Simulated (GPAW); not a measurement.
The system is NiMoIrPdW.

```
CELL_PARAMETERS angstrom
2.76078 0.00000 0.00000
-1.38039 2.39090 0.00000
0.00000 0.00000 11.34051
ATOMIC_POSITIONS crystal
Ni 0.00000 0.00000 0.70917
Mo 0.66667 0.33333 0.29425
Pd 0.66667 0.33333 0.89901
Ir 0.00000 0.00000 0.10604
W 0.66667 0.33333 0.52921
```

The cell was built by a generator and needn't be a form met in nature.

```yaml
Program: GPAW 26.7.0
Task: relaxation of cell and atoms
Functional: PBE
Dispersion: D4
Potentials_or_basis: GPAW PAW data sets (gpaw-data 1.2.1)
Cutoff: 600 eV
Basis: pw
k_mesh: 6 × 6 × 2
Occupations: fermi-dirac, width 0.05 eV
Spin: collinear spin, ferromagnetic start
Starting_moments: "[1.0, 1.0, 0.0, 0.6, 0.0] μB"
```

At the start: pressure -5.5 GPa; volume 14.97 Å³/atom.

Question: How do energy, volume and symmetry change on relaxing?

Answer: Over 8 steps the energy falls by 7.2 meV/atom and the volume is 14.61 Å³/atom (-2.4 %); space group P3m1 (No. 156, to 0.05 Å); moment 0.60 μB per cell.

Step by step:
| step | energy change (eV) | largest force (eV/Å) | pressure (GPa) | volume (Å³) |
| --- | --- | --- | --- | --- |
| 1 | 0.0000 | 0.1992 | -5.47 | 74.86 |
| 2 | -0.0114 | 0.1685 | -4.46 | 74.53 |
| 3 | -0.0340 | 0.1528 | 0.16 | 73.10 |
| 4 | -0.0345 | 0.1112 | 0.06 | 73.11 |
| 5 | -0.0353 | 0.0511 | -0.03 | 73.09 |
| 6 | -0.0355 | 0.0545 | -0.03 | 73.08 |
| 7 | -0.0359 | 0.0355 | 0.00 | 73.05 |
| 8 | -0.0360 | 0.0196 | 0.02 | 73.05 |

Final structure:
```yaml
crystal:
  lattice:
    - [2.74473, -0.00001, 0.00000]
    - [-1.37238, 2.37700, 0.00000]
    - [0.00000, 0.00000, 11.19701]
  atoms:
    - { symbol: Ni, position: [0.00000, 0.00000, 0.71029] }
    - { symbol: Mo, position: [0.66667, 0.33333, 0.29407] }
    - { symbol: Pd, position: [0.66667, 0.33333, 0.90013] }
    - { symbol: Ir, position: [0.00000, 0.00000, 0.10493] }
    - { symbol: W, position: [0.66667, 0.33333, 0.52825] }
```

Caveat: the k mesh is coarse (spacing up to 0.44 Å⁻¹), so the values aren't converged; each step starts from the last one's moments, so a moment once lost doesn't come back; the stock nickel data set gives pressures a few GPa off other programs; the real-space grid changes only in steps as the cell moves; pairwise dispersion overbinds metals, which lowers pressure and volume.

Run time: the PBE+D4 cell relaxation behind this (5 atoms in its input) took 49 min of wall time on one thread of Intel Xeon Platinum 8175M (Skylake/Cascade Lake). The host was shared with other jobs, which can slow a run.
